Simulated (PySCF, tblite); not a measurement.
# C₇H₁₂BN: geometry, infrared bands and NMR shifts

Aim: predict the infrared bands and NMR shifts of C₇H₁₂BN (`CC(C)N1BC=CC=C1`).

Computed with tblite 0.8.0 and PySCF 2.14.0, with density-fitted response routines of our own, on a single molecule in the gas phase. Atoms count from 0, in the outputs and in this text.

## Step 1: The molecule as given

21 atoms, charge 0, multiplicity 1; geometry from: force field or distance geometry start.

Bonds of the start (Å): C0–C1 1.54, C1–C2 1.52, C1–N3 1.48, N3–B4 1.52, B4–C5 1.55, C5–C6 1.34, C6–C7 1.49, C7–C8 1.35, C8–N3 1.45, C0–H9 1.11, C0–H10 1.12, C0–H11 1.11, C1–H12 1.10, C2–H13 1.11, C2–H14 1.12, C2–H15 1.10, B4–H16 1.18, C5–H17 1.08, C6–H18 1.08, C7–H19 1.08, C8–H20 1.09.

## Step 2: Geometry optimisation with GFN2-xTB

Job settings and geometry (Å):

```
{"job": {"kind": "relax", "xc": "GFN2-xTB", "basis": "xTB"}, "charge": 0, "multiplicity": 1}
C     -1.922000    -1.192800     0.657200
C     -1.358700    -0.225200    -0.397500
C     -2.034700     1.133800    -0.325000
N      0.101200    -0.079500    -0.227000
B      1.053400    -0.517500    -1.331900
C      2.573000    -0.327100    -1.070200
C      2.970900     0.191400     0.098100
C      2.010000     0.591800     1.158000
C      0.681100     0.451200     0.994300
H     -1.829300    -0.778000     1.687600
H     -3.011700    -1.369700     0.455900
H     -1.403400    -2.167400     0.609200
H     -1.584800    -0.663300    -1.378100
H     -1.936400     1.594600     0.675000
H     -3.128600     1.036600    -0.556000
H     -1.596200     1.820200    -1.068600
H      0.660300    -0.963400    -2.354300
H      3.303800    -0.614500    -1.817600
H      4.027100     0.323400     0.297700
H      2.390700     0.999800     2.085800
H      0.025400     0.772600     1.807100
```

The run is started by

```sh
$ OMP_NUM_THREADS=1 python probes_run.py task.json out
```

One launch serves the whole session: the jobs run in the order shown.

The log of the run:

```text
step      E/eV     max force
  0    -687.49749    2.811
  1    -687.81955    1.217
  2    -687.92044    1.075
  3    -688.00573    0.748
  4    -688.06179    0.349
  5    -688.07488    0.341
  6    -688.09110    0.298
  7    -688.10294    0.291
  8    -688.11118    0.186
  9    -688.11601    0.145
 10    -688.11958    0.158
 11    -688.12188    0.143
 12    -688.12321    0.086
 13    -688.12412    0.066
 14    -688.12507    0.080
 15    -688.12601    0.071
 16    -688.12675    0.072
 17    -688.12730    0.058
 18    -688.12780    0.061
 19    -688.12834    0.063
 20    -688.12887    0.057
 21    -688.12937    0.043
 22    -688.12983    0.052
 23    -688.13025    0.064
 24    -688.13055    0.050
 25    -688.13072    0.023
 26    -688.13081    0.020
 27    -688.13088    0.017
 28    -688.13094    0.019
 29    -688.13100    0.021
 30    -688.13106    0.018
 31    -688.13109    0.009
```

Hardware: 1 thread of AMD EPYC 7R43, shared host.

Along the way:

| step | energy from step 0 (eV) | largest force (eV/Å) |
| --- | --- | --- |
| 0 | 0.0000 | 2.8115 |
| 1 | -0.3221 | 1.2174 |
| 2 | -0.4230 | 1.0749 |
| 3 | -0.5082 | 0.7479 |
| 4 | -0.5643 | 0.3490 |
| 5 | -0.5774 | 0.3414 |
| 6 | -0.5936 | 0.2982 |
| 7 | -0.6055 | 0.2910 |
| 8 | -0.6137 | 0.1860 |
| 9 | -0.6185 | 0.1453 |
| 10 | -0.6221 | 0.1585 |
| 11 | -0.6244 | 0.1433 |
| 12 | -0.6257 | 0.0861 |
| 13 | -0.6266 | 0.0660 |
| 14 | -0.6276 | 0.0799 |
| 15 | -0.6285 | 0.0710 |
| 16 | -0.6293 | 0.0723 |
| 17 | -0.6298 | 0.0578 |
| 18 | -0.6303 | 0.0609 |
| 19 | -0.6309 | 0.0631 |
| 20 | -0.6314 | 0.0571 |
| 21 | -0.6319 | 0.0428 |
| 22 | -0.6323 | 0.0524 |
| 23 | -0.6328 | 0.0640 |
| 24 | -0.6331 | 0.0498 |
| 25 | -0.6332 | 0.0234 |
| 26 | -0.6333 | 0.0197 |
| 27 | -0.6334 | 0.0168 |
| 28 | -0.6335 | 0.0189 |
| 29 | -0.6335 | 0.0211 |
| 30 | -0.6336 | 0.0181 |
| 31 | -0.6336 | 0.0095 |

Distances of close pairs at the start and the end, largest changes first:

| bond | before (Å) | after (Å) | change (Å) |
| --- | --- | --- | --- |
| N3–B4 | 1.523 | 1.421 | -0.102 |
| N3–C8 | 1.452 | 1.353 | -0.099 |
| C6–C7 | 1.486 | 1.410 | -0.076 |
| B4–C5 | 1.554 | 1.512 | -0.042 |
| C2–H14 | 1.122 | 1.087 | -0.035 |
| C0–H10 | 1.122 | 1.087 | -0.035 |
| C0–H9 | 1.115 | 1.087 | -0.027 |
| C5–C6 | 1.339 | 1.363 | +0.024 |

The final coordinates are the input of the step that follows.

## Step 3: Harmonic vibrations with GFN2-xTB

Job settings and geometry (Å):

```
{"job": {"kind": "ir", "xc": "GFN2-xTB", "basis": "xTB"}, "charge": 0, "multiplicity": 1}
C     -1.872466    -1.180715     0.671424
C     -1.304907    -0.221386    -0.376686
C     -1.985427     1.147286    -0.311829
N      0.144855    -0.101663    -0.258888
B      1.014259    -0.504811    -1.307642
C      2.493994    -0.326100    -1.055321
C      2.912728     0.198056     0.131059
C      1.970987     0.568753     1.112680
C      0.638136     0.410570     0.892394
H     -1.770845    -0.777280     1.676092
H     -2.928243    -1.354715     0.479848
H     -1.349665    -2.133722     0.626686
H     -1.494053    -0.648625    -1.366120
H     -1.885712     1.594672     0.674128
H     -3.044579     1.043926    -0.532995
H     -1.541864     1.819216    -1.043249
H      0.547849    -0.944755    -2.290270
H      3.249019    -0.598213    -1.782658
H      3.963457     0.343221     0.352855
H      2.304608     0.983370     2.051715
H     -0.071049     0.699860     1.656304
```

The log of the run:

```text
mode    cm-1     km/mol
  1      54.1      0.41
  2     106.9      0.22
  3     183.3      0.02
  4     204.0      0.01
  5     245.4      0.14
  6     290.9      0.70
  7     298.3      0.41
  8     339.0      0.26
  9     453.5      0.46
 10     486.8      0.20
 11     547.8      1.37
 12     565.9      0.66
 13     582.2      3.98
 14     717.9     14.70
 15     752.6      0.58
 16     791.7     64.48
 17     867.8      7.44
 18     893.9      0.04
 19     915.9      0.24
 20     943.7     14.26
 21     944.9      1.78
 22     956.0      0.01
 23     970.8      6.31
 24     974.9      0.31
 25    1055.3      3.26
 26    1078.6      4.89
 27    1116.7      0.23
 28    1141.4     13.57
 29    1179.0      1.12
 30    1184.4      3.39
 31    1203.4     13.24
 32    1252.7     67.87
 33    1282.2     18.57
 34    1313.7      6.35
 35    1354.5      7.74
 36    1390.2     29.09
 37    1401.9      7.21
 38    1417.5      1.92
 39    1432.8     45.67
 40    1489.2      0.11
 41    1491.6      1.14
 42    1499.0      5.25
 43    1501.1      8.02
 44    1516.0     48.20
 45    1619.2     75.05
 46    2606.5    204.81
 47    2952.2     24.56
 48    3030.9     45.71
 49    3034.3      9.08
 50    3037.9     18.03
 51    3038.7     40.19
 52    3039.7     24.71
 53    3045.4     18.64
 54    3048.5     54.25
 55    3051.8     99.08
 56    3057.6     52.14
 57    3091.1     58.97
```

Hardware: 1 thread of AMD EPYC 7R43, shared host.

The strongest bands and the atoms that carry them (share of the mass-weighted mode):

| cm⁻¹ | km/mol | atoms |
| --- | --- | --- |
| 792 | 64.5 | H19 26 %, H16 26 %, B4 14 %, H20 12 % |
| 1253 | 67.9 | H20 25 %, N3 19 %, B4 18 %, H17 13 % |
| 1619 | 75.0 | C8 33 %, C7 22 %, C5 17 %, C6 17 % |
| 2606 | 204.8 | H16 92 % |
| 3048 | 54.2 | H14 51 %, H10 28 % |
| 3052 | 99.1 | H17 75 %, H18 15 % |
| 3058 | 52.1 | H20 80 % |
| 3091 | 59.0 | H19 87 % |

## Step 4: NMR shieldings: PBE0/pcSseg-1

Settings changed since step 3:

```diff
@@ -1,2 +1,2 @@
-{"job": {"kind": "ir", "xc": "GFN2-xTB", "basis": "xTB"}, "charge": 0, "multiplicity": 1}
+{"job": {"kind": "nmr", "xc": "PBE0", "basis": "pcSseg-1"}, "charge": 0, "multiplicity": 1}
 C     -1.872466    -1.180715     0.671424
```

Method: GIAO PBE0/pcSseg-1 NMR shielding, non-relativistic, gas phase.

The log of the run:

```text
coarse grid: 17192 points
cycle   1  E = -353.0094731559  dE =  1.294e+00  |g| = 5.050e-01  |ddm| = 4.045e+00
cycle   2  E = -352.9742338246  dE =  3.524e-02  |g| = 6.266e-01  |ddm| = 1.043e+00
cycle   3  E = -353.0771965206  dE = -1.030e-01  |g| = 1.389e-01  |ddm| = 6.481e-01
cycle   4  E = -353.0820866758  dE = -4.890e-03  |g| = 3.871e-02  |ddm| = 1.517e-01
cycle   5  E = -353.0824199282  dE = -3.333e-04  |g| = 1.393e-02  |ddm| = 3.995e-02
cycle   6  E = -353.0824591767  dE = -3.925e-05  |g| = 4.346e-03  |ddm| = 1.230e-02
cycle   7  E = -353.0824635713  dE = -4.395e-06  |g| = 1.033e-03  |ddm| = 4.631e-03
final grid: 165120 points
cycle   8  E = -353.1336706868  dE = -5.705e-05  |g| = 9.681e-03  |ddm| = 4.561e-02
cycle   9  E = -353.1336629707  dE =  7.716e-06  |g| = 1.126e-02  |ddm| = 1.825e-02
cycle  10  E = -353.1336950775  dE = -3.211e-05  |g| = 1.473e-03  |ddm| = 1.003e-02
cycle  11  E = -353.1336955833  dE = -5.058e-07  |g| = 4.294e-04  |ddm| = 1.525e-03
cycle  12  E = -353.1336956249  dE = -4.160e-08  |g| = 1.321e-04  |ddm| = 4.130e-04
cycle  13  E = -353.1336956292  dE = -4.329e-09  |g| = 4.574e-05  |ddm| = 1.618e-04
cycle  14  E = -353.1336956297  dE = -4.923e-10  |g| = 1.658e-05  |ddm| = 5.274e-05
converged SCF energy = -353.1336956297

GIAO shielding tensors (ppm)
atom      isotropic    diamagn.    paramagn.     s11        s22        s33       span
  0 C      160.018     248.044     -88.026    143.647    151.733    184.673     41.026
  1 C      127.114     242.302    -115.188    107.935    112.295    161.113     53.178
  2 C      160.075     248.043     -87.968    143.739    151.796    184.691     40.953
  3 N       51.837     328.670    -276.834    -93.748     20.123    229.135    322.883
  4 B       71.500     196.208    -124.708     30.345     66.651    117.504     87.159
  5 C       46.383     260.483    -214.100    -82.749     34.584    187.314    270.063
  6 C       37.704     254.171    -216.467    -84.221     22.933    174.401    258.622
  7 C       68.441     256.158    -187.718    -36.521     73.234    168.609    205.130
  8 C       48.889     256.087    -207.198    -50.139     40.218    156.588    206.727
  9 H       30.162      31.121      -0.959     26.106     29.751     34.629      8.524
 10 H       30.387      29.364       1.023     26.513     27.422     37.226     10.713
 11 H       30.234      30.359      -0.125     26.212     28.362     36.128      9.916
 12 H       27.423      32.374      -4.951     23.363     27.026     31.880      8.516
 13 H       30.163      31.124      -0.961     26.102     29.755     34.633      8.530
 14 H       30.391      29.363       1.027     26.512     27.430     37.229     10.716
 15 H       30.239      30.359      -0.120     26.220     28.359     36.138      9.919
 16 H       26.296      32.984      -6.688     23.693     25.267     29.929      6.236
 17 H       24.289      30.666      -6.377     22.563     22.873     27.432      4.869
 18 H       23.791      29.354      -5.563     21.025     23.670     26.677      5.651
 19 H       24.983      31.583      -6.600     21.745     25.237     27.968      6.223
 20 H       24.173      34.100      -9.927     19.692     22.339     30.488     10.796
```

It took 57 s on 1 thread of AMD EPYC 7R43, shared host; peak memory 0.99 GiB.

The references, computed at this level on geometries of the same kind, shield at (ppm): 1H TMS 31.72, 13C TMS 186.9, 15N NH3 267.7, 11B BF3·OEt2 100.1. Their shielding less the atom's gives the shift. The references are single molecules in the gas phase, so shifts against H2O, NH3, PH3, H3PO4 or CFCl3 are not on the usual liquid scales and can be off by tens of ppm. Atoms listed in one row are averaged.

| atoms | environment | σ (ppm) | δ (ppm) | δ scaled to CDCl3 |
| --- | --- | --- | --- | --- |
| C6 | alkene CH | 37.7 | 149.2 | 143.7 |
| C5 | alkene CH | 46.4 | 140.5 | 135.3 |
| C8 | alkene carbon bearing nitrogen | 48.9 | 138.0 | 132.8 |
| C7 | β carbon of an enol-ether or enamine type C=C | 68.4 | 118.5 | 113.7 |
| C1 | sp3 CH bonded to N | 127.1 | 59.8 | 56.5 |
| C0, C2 | methyl carbon | 160.0 | 26.9 | 24.3 |
| H18 | hydrogen on an alkene CH | 23.79 | 7.93 | 7.58 |
| H20 | hydrogen on an alkene carbon bearing nitrogen | 24.17 | 7.54 | 7.22 |
| H17 | hydrogen on an alkene CH | 24.29 | 7.43 | 7.11 |
| H19 | hydrogen on a β carbon of an enol-ether or enamine type C=C | 24.98 | 6.73 | 6.45 |
| H16 | hydrogen on a boron bonded to C, N, in a 6-membered ring | 26.30 | 5.42 | – |
| H12 | hydrogen on an sp3 CH bonded to N | 27.42 | 4.29 | 4.15 |
| H9, H10, H11, H13, H14, H15 | hydrogen on a methyl carbon | 30.26 | 1.45 | 1.48 |
| N3 | enamine nitrogen | 51.8 | 215.9 | – |
| B4 | boron bonded to C, N, H, in a 6-membered ring | 71.5 | 28.6 | – |

The scaled column applies a straight-line fit of computed shieldings to shifts measured in CDCl3 (root-mean-square error 0.16 ppm for H, 1.9 ppm for C).

Charges from the same density, by scheme (e):

| atoms | Mulliken | IAO | Hirshfeld | ESP fit |
| --- | --- | --- | --- | --- |
| C0, C2 | -0.20 | -0.42 | -0.12 | -0.54 |
| C1 | -0.16 | 0.01 | 0.04 | 0.32 |
| N3 | -0.55 | -0.14 | -0.05 | 0.18 |
| B4 | 0.38 | 0.01 | 0.07 | 0.03 |
| C5 | -0.34 | -0.29 | -0.14 | -0.32 |
| C6 | -0.08 | -0.11 | -0.04 | -0.06 |
| C7 | -0.17 | -0.21 | -0.08 | -0.22 |
| C8 | 0.16 | -0.03 | 0.02 | -0.22 |

Mayer bond orders: C0–C1 1.03, C1–C2 1.03, C1–N3 0.91, N3–B4 1.12, B4–C5 1.14, C5–C6 1.65, C6–C7 1.29, C7–C8 1.64, C8–N3 1.16.

Ring of atoms N3, B4, C5, C6, C7, C8: NICS(0) -5.7, NICS(1) -8.1, NICS(1)zz -20.5 ppm (means of both faces).

## Step 5: Results

```
                                                               quantity                                         value
                              strongest single infrared mode (GFN2-xTB)                         2606 cm⁻¹, 205 km/mol
                                           zero-point energy (GFN2-xTB)                                111.6 kcal/mol
13C shifts against TMS (PBE0/pcSseg-1, means over atoms taken as alike)    149.2, 140.5, 138.0, 118.5, 59.8, 26.9 ppm
 1H shifts against TMS (PBE0/pcSseg-1, means over atoms taken as alike)  7.93, 7.54, 7.43, 6.73, 5.42, 4.29, 1.45 ppm
                                 15N shifts against NH3 (PBE0/pcSseg-1)                                     215.9 ppm
                            11B shifts against BF3·OEt2 (PBE0/pcSseg-1)                                      28.6 ppm
```

What this shows: Over 31 steps the energy fell by 0.634 eV; of the close pairs, N3–B4 changed most, 1.523 to 1.421 Å. All 57 modes are real, so the xTB geometry is a minimum. The strongest single mode, at 2606 cm⁻¹, moves mainly H16. Unscaled tight-binding wavenumbers are off by several per cent, some by more. Its intensities can rank the bands wrongly. At PBE0/pcSseg-1: The widest tensor belongs to N3: span 323 ppm, with a paramagnetic part of -277 ppm. NICS(1)zz of -20 ppm above the planar ring from N3 marks a diatropic (aromatic) ring current.
